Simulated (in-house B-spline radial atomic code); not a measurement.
# Excited states and polarisability of No⁷²⁺ by several methods

Aim: excitation energies, oscillator strengths, polarisability and C6 of No⁷²⁺ by linear response on several mean fields, with the cost of each.

Program: in-house B-spline radial atomic code version 1. Level of theory: linear response of a closed shell, each method with its own adiabatic kernel; spin-free one-electron X2C, finite nucleus; B-spline basis; no spin-orbit coupling, no double excitations; only terms of natural parity, (−1)^L, with L up to 3 are computed. These are calculated values, not measurements, unless marked.

## 1. What is computed

* element: nobelium (Z = 102)
* charge: +72
* configuration: [Ar] 3d10 4s2
* runs: TDHF; PBE; OLYP; exchange-only LDA; HSE06

Outer shells as boxes (Hund's rule):

No⁷²⁺
```
[Ar] core
3d [↑↓][↑↓][↑↓][↑↓][↑↓]
4s [↑↓]
```

Rows of excitations, here in order of energy, give L, multiplicity, 0 for full response or 1 for Tamm-Dancoff, hole, particle, weight of that channel, energy (hartree) and multipole strength; threshold is minus the highest occupied level of the method. polarisability lists the dipole (1), quadrupole (2) and octupole (3) values; f_sum adds the dipole strengths of the shells that respond, at most the outer three principal shells; real and imaginary give α at real and imaginary frequencies.

## 2. TDHF

Input settings:

```ini
Z = 102
electrons = 30.0
configuration = [Ar] 3d10 4s2
hamiltonian = x2c
method = hf
box_radius = 1.96
rms_radius = 5.8989240695087215
intervals = 61
```

Command:

```
$ python run_td.py task.json out
```

The settings of every run stand in task.json; they run in order.

From the run's result record (rounded, not every field):

```text
status: converged
c6 [hartree bohr^6]: 0.0003091234
f_sum: 27.089
imaginary [hartree, bohr^3]:
  u: [0.0, 18.7, 43.7, 74.8, 125.0, 187.0, 281.0, 437.0, 624.0, 936.0, 1560.0, 3120.0]
  alpha: [0.00382547, 0.00242656, 0.00111479, 0.000651204, 0.000407251, 0.000272859, 0.000167398, 8.87619e-05, 4.99925e-05, 2.48573e-05, 9.84761e-06, 2.64919e-06]
real [hartree, bohr^3]: {"omega": [2.24, 5.6, 8.95, 12.3, 15.7, 17.9, 20.1], "alpha": [0.00385985, 0.00405238, 0.00447204, 0.0052948, 0.00711341, 0.0098466, 0.0179532]}
excitations:
  - [1, 3, 0, "4s", "4p", 1.0, 20.8719, 0.0]
  - [1, 3, 1, "4s", "4p", 1.0, 20.8877, 0.0]
  - [1, 1, 0, "4s", "4p", 0.999, 22.3843, 1.6997]
  - [1, 1, 1, "4s", "4p", 1.0, 22.4227, 1.7934]
  - [2, 3, 0, "4s", "4d", 1.0, 38.8884, 0.0]
  - [2, 3, 1, "4s", "4d", 1.0, 38.891, 0.0]
  - [2, 1, 0, "4s", "4d", 1.0, 39.5863, 0.15122]
  - [2, 1, 1, "4s", "4d", 1.0, 39.5917, 0.15316]
  - [3, 3, 0, "4s", "4f", 1.0, 51.0449, 0.0]
  - [3, 3, 1, "4s", "4f", 1.0, 51.048, 0.0]
  - [3, 1, 0, "4s", "4f", 1.0, 51.4054, 0.0091757]
  - [3, 1, 1, "4s", "4f", 1.0, 51.4073, 0.0092085]
  - [0, 3, 0, "4s", "5s", 1.0, 89.7126, 0.0]
  - [0, 3, 1, "4s", "5s", 1.0, 89.7133, 0.0]
  - "... 82 more rows left out ..."
polarisability [au]: {"1": 0.003825473, "2": 0.0001138953, "3": 5.870795e-06}
threshold [hartree]: 224.9033
highest [hartree]: ["4s", -224.9033]
lowest_empty [hartree]: -200.439
responding_from_n: 2
orbital_gaps [hartree]: {"4s-5s": 92.32486, "4s-4p": 24.46429, "4s-4d": 42.48041, "4s-4f": 54.80226}
```

Wall time 1.4 s (1 thread of Arm Neoverse N1, shared host); peak memory 0.15 GiB.

Lowest ¹P state: 4s→4p ¹P at 609.11 eV, oscillator strength 1.70. Without spin-orbit coupling the levels of so heavy an atom are a model. α = 0.003825 bohr³.


```csv
state,weight,full (eV),Tamm-Dancoff (eV),f
4s→4p ³P,1.00,567.95,568.38,-
4s→4p ¹P,1.00,609.11,610.15,1.70
4s→4d ³D,1.00,1058.2,1058.3,-
4s→4d ¹D,1.00,1077.2,1077.3,-
4s→4f ³F,1.00,1389.0,1389.1,-
4s→4f ¹F,1.00,1398.8,1398.9,-
4s→5s ³S,1.00,2441.2,2441.2,-
4s→5s ¹S,1.00,2452.5,2452.7,-
4s→5p ³P,1.00,2726.2,2726.2,-
4s→5p ¹P,1.00,2731.0,2731.1,0.230
4s→5d ³D,1.00,2959.1,2959.1,-
4s→5d ¹D,1.00,2961.6,2961.6,-
4s→5f ³F,1.00,3110.7,3110.8,-
4s→5f ¹F,1.00,3112.3,3112.3,-
```

## 3. PBE

Changes to the settings of step 2:

```diff
@@ -4,3 +4,3 @@
 hamiltonian = x2c
-method = hf
+method = pbe,pbe
 box_radius = 1.96
```

Result record:

```text
status: converged
c6 [hartree bohr^6]: 0.0002979191
f_sum: 27.0887
excitations:
  - [1, 3, 0, "4s", "4p", 1.0, 21.273, 0.0]
  - [1, 3, 1, "4s", "4p", 1.0, 21.2767, 0.0]
  - [1, 1, 0, "4s", "4p", 1.0, 22.734, 1.6937]
  - [1, 1, 1, "4s", "4p", 1.0, 22.7864, 1.8155]
  - [2, 3, 0, "4s", "4d", 1.0, 38.7918, 0.0]
  - [2, 3, 1, "4s", "4d", 1.0, 38.7943, 0.0]
  - [2, 1, 0, "4s", "4d", 1.0, 39.4689, 0.15001]
  - [2, 1, 1, "4s", "4d", 1.0, 39.4727, 0.1516]
  - "... 88 more rows left out ..."
polarisability [au]: {"1": 0.003712796, "2": 0.000113814, "3": 5.862859e-06}
threshold [hartree]: 223.7748
highest [hartree]: ["4s", -223.7748]
lowest_empty [hartree]: -202.129
orbital_gaps [hartree]: {"4s-5s": 89.97751, "4s-4p": 21.64587, "4s-4d": 39.18246, "4s-4f": 51.34598}
```

Run time: 1.1 s. Hardware: 1 thread of Arm Neoverse N1, shared host; peak memory 0.15 GiB.

Lowest ¹P state: 4s→4p ¹P at 618.62 eV, oscillator strength 1.69. Without spin-orbit coupling the levels of so heavy an atom are a model. α = 0.003713 bohr³.

## 4. OLYP

Changes to the settings of step 3:

```diff
@@ -4,3 +4,3 @@
 hamiltonian = x2c
-method = pbe,pbe
+method = optx,lyp
 box_radius = 1.96
```

Result record:

```text
status: converged
c6 [hartree bohr^6]: 0.0003032816
f_sum: 27.0883
excitations:
  - [1, 3, 0, "4s", "4p", 1.0, 20.9849, 0.0]
  - [1, 3, 1, "4s", "4p", 1.0, 20.9968, 0.0]
  - [1, 1, 0, "4s", "4p", 1.0, 22.5396, 1.6937]
  - [1, 1, 1, "4s", "4p", 1.0, 22.5833, 1.7987]
  - [2, 3, 0, "4s", "4d", 1.0, 38.4738, 0.0]
  - [2, 3, 1, "4s", "4d", 1.0, 38.4815, 0.0]
  - [2, 1, 0, "4s", "4d", 1.0, 39.2355, 0.14966]
  - [2, 1, 1, "4s", "4d", 1.0, 39.239, 0.15049]
  - "... 88 more rows left out ..."
polarisability [au]: {"1": 0.003768666, "2": 0.0001147399, "3": 5.891103e-06}
threshold [hartree]: 223.7118
highest [hartree]: ["4s", -223.7118]
lowest_empty [hartree]: -202.0613
orbital_gaps [hartree]: {"4s-5s": 89.28991, "4s-4p": 21.6505, "4s-4d": 39.15294, "4s-4f": 51.25271}
```

It took 1.1 s on 1 thread of Arm Neoverse N1, shared host; peak memory 0.15 GiB.

The first dipole-allowed state is 4s→4p ¹P, 613.33 eV (f = 1.69). Without spin-orbit coupling the levels of so heavy an atom are a model. α = 0.003769 bohr³.

## 5. exchange-only LDA

Changes to the settings of step 4:

```diff
@@ -4,3 +4,3 @@
 hamiltonian = x2c
-method = optx,lyp
+method = lda,
 box_radius = 1.96
```

Result record:

```text
status: converged
c6 [hartree bohr^6]: 0.0002990753
f_sum: 27.0901
excitations:
  - [1, 3, 0, "4s", "4p", 1.0, 21.1714, 0.0]
  - [1, 3, 1, "4s", "4p", 1.0, 21.176, 0.0]
  - [1, 1, 0, "4s", "4p", 1.0, 22.6589, 1.6895]
  - [1, 1, 1, "4s", "4p", 1.0, 22.7107, 1.8094]
  - [2, 3, 0, "4s", "4d", 1.0, 38.6934, 0.0]
  - [2, 3, 1, "4s", "4d", 1.0, 38.6959, 0.0]
  - [2, 1, 0, "4s", "4d", 1.0, 39.3923, 0.14962]
  - [2, 1, 1, "4s", "4d", 1.0, 39.3964, 0.15122]
  - "... 88 more rows left out ..."
polarisability [au]: {"1": 0.003726892, "2": 0.0001139821, "3": 5.857965e-06}
threshold [hartree]: 223.6461
highest [hartree]: ["4s", -223.6461]
lowest_empty [hartree]: -202.0557
orbital_gaps [hartree]: {"4s-5s": 90.09848, "4s-4p": 21.59043, "4s-4d": 39.09479, "4s-4f": 51.28302}
```

Wall time 0.9 s (1 thread of Arm Neoverse N1, shared host); peak memory 0.15 GiB.

Lowest ¹P state: 4s→4p ¹P at 616.58 eV, oscillator strength 1.69. Without spin-orbit coupling the levels of so heavy an atom are a model. α = 0.003727 bohr³.

## 6. HSE06

Changes to the settings of step 5:

```diff
@@ -4,3 +4,3 @@
 hamiltonian = x2c
-method = lda,
+method = hse06
 box_radius = 1.96
```

Result record:

```text
status: converged
c6 [hartree bohr^6]: 0.0003010236
f_sum: 27.0888
excitations:
  - [1, 3, 0, "4s", "4p", 1.0, 21.1671, 0.0]
  - [1, 3, 1, "4s", "4p", 1.0, 21.1731, 0.0]
  - [1, 1, 0, "4s", "4p", 1.0, 22.6348, 1.6953]
  - [1, 1, 1, "4s", "4p", 1.0, 22.6825, 1.8086]
  - [2, 3, 0, "4s", "4d", 1.0, 38.8228, 0.0]
  - [2, 3, 1, "4s", "4d", 1.0, 38.8253, 0.0]
  - [2, 1, 0, "4s", "4d", 1.0, 39.4994, 0.15035]
  - [2, 1, 1, "4s", "4d", 1.0, 39.5035, 0.15197]
  - "... 88 more rows left out ..."
polarisability [au]: {"1": 0.003744051, "2": 0.0001138442, "3": 5.861981e-06}
threshold [hartree]: 224.0823
highest [hartree]: ["4s", -224.0823]
lowest_empty [hartree]: -201.7537
orbital_gaps [hartree]: {"4s-5s": 90.57236, "4s-4p": 22.32865, "4s-4d": 39.99401, "4s-4f": 52.19658}
```

Wall time 1.9 s (1 thread of Arm Neoverse N1, shared host); peak memory 0.15 GiB.

The first dipole-allowed state is 4s→4p ¹P, 615.93 eV (f = 1.70). Without spin-orbit coupling the levels of so heavy an atom are a model. α = 0.003744 bohr³.

## 7. All runs together

```csv
run,threshold (eV),4s→4p ¹P (eV),"4s→4p ³P, Tamm-Dancoff (eV)",α (bohr³),C6 (hartree bohr⁶),time
TDHF,6119.9,609.11,568.38,0.003825,0.0003091,1.4 s
PBE,6089.2,618.62,578.97,0.003713,0.0002979,1.1 s
OLYP,6087.5,613.33,571.35,0.003769,0.0003033,1.1 s
exchange-only LDA,6085.7,616.58,576.23,0.003727,0.0002991,0.9 s
HSE06,6097.6,615.93,576.15,0.003744,0.0003010,1.9 s
```

**Reading.** α runs from 0.00371 (PBE) to 0.00383 bohr³ (TDHF). The semilocal functionals put the threshold at 6085.7 to 6089.2 eV, under Hartree-Fock's 6119.9 eV, through self-interaction. The dearest run, HSE06, took 1.7 times as long as PBE. Spin-orbit coupling, absent here, splits and mixes these terms strongly in an ion this highly charged, so they need not match single real levels.
